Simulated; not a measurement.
# Ba3Ir: what a guessed cell relaxes into

The task: take a trial cell of Ba3Ir to zero force and stress.

Program: an electronic-structure code. Level of theory: DFT PBE, scalar-relativistic, plane waves, PAW. These are calculated values, not measurements.

2 further runs of the same task are left out: 1 that didn't finish, 1 set aside as unsound or not needed.

### 1 The starting structure

It takes space group P6/mmm (No. 191, hexagonal). Conventional cell: a = 5.116 Å, b = 5.116 Å, c = 5.463 Å, α = 90.00°, β = 90.00°, γ = 120.00°. Ba (site symmetry 6/mmm) is surrounded by 2 Ir at 2.73 Å. Around Ba (site symmetry -6m2) lie 3 Ba at 2.95 Å and 3 Ir at 2.95 Å. Around Ir (site symmetry 6/mmm) lie 8 Ba at 2.73 to 2.95 Å.

Coordinates:

```
Ba Ir
1.0
     5.11602    0.00000    0.00000
    -2.55801    4.43060    0.00000
     0.00000    0.00000    5.46313
Ba Ir
3 1
Cartesian
  0.0000 0.0000 2.7316
  0.0000 2.9537 0.0000
  2.5580 1.4769 0.0000
  0.0000 0.0000 0.0000
```

A structure generator made this guess: species swapped into a database cell of Li3N (P6/mmm, No. 191), with Ba on the Li sites and Ir on the N sites. Lengths come from tabulated atomic sizes and are only a guess.

### 2 Probe: one point on a coarse mesh

input.yaml reads:

```yaml
crystal:
  lattice:
    - [5.11601852, 0.0, 0.0]
    - [-2.55800926, 4.430602, 0.0]
    - [0.0, 0.0, 5.46312792]
  atoms:
    - { symbol: Ba, position: [0.0, 0.0, 0.5] }
    - { symbol: Ba, position: [0.33333333, 0.66666667, 0.0] }
    - { symbol: Ba, position: [0.66666667, 0.33333333, 0.0] }
    - { symbol: Ir, position: [0.0, 0.0, 0.0] }
basis:
  ecutwfc: 420
kpoints:
  mp_grid: { grid: [6, 6, 4] }
hamiltonian:
  xc: pbe
scf:
  occupations: { method: gaussian, width: 0.1 }
  lower_state_search: "off"
output:
  forces: true
  stress: true
  eigenvalues: true
```

Launch:

```console
$ dft run input.yaml --threads 1 --pin off --max-ram 2048MiB --backend cpu --events-out ev --progress --plain --runs-dir out
```

Output (excerpt; [...] marks lines left out):

```text
[...]
SCF converged after 8 iterations
Free energy (F): -29781.092759 eV
[...]
E sigma→0 (E₀):  -29781.083426 eV
Entropy (-TS):   -0.018667 eV (-4.667 meV/atom)
Fermi energy:    12.628057 eV
[...]
--- Forces (eV/Å), atoms counted from 1 ---
  atom   1  Ba     0.00000000     0.00000000     0.00000000
  atom   2  Ba    -0.00000000    -0.00000000     0.00000000
  atom   3  Ba    -0.00000000     0.00000000     0.00000000
  atom   4  Ir     0.00000000     0.00000000     0.00000000
[...]
--- Stress (GPa, compression-positive) ---
       21.371799       0.000000       0.000000
        0.000000      21.371799       0.000000
        0.000000       0.000000      16.988585
  P = ⅓ Tr σ = 19.9107 GPa (199.107 kbar)
--- Band table (eV; the first three rows and the last of 21) ---
[...]
```

Run time: 5.6 s. Hardware: 1 thread of Arm Neoverse V1, shared host; peak memory 0.39 GiB.

The probe gives pressure 19.9 GPa, largest force 0.00 eV/Å, gap on this mesh none (metal). A cheap, loose relaxation comes first.

[end of part 1 of 3]
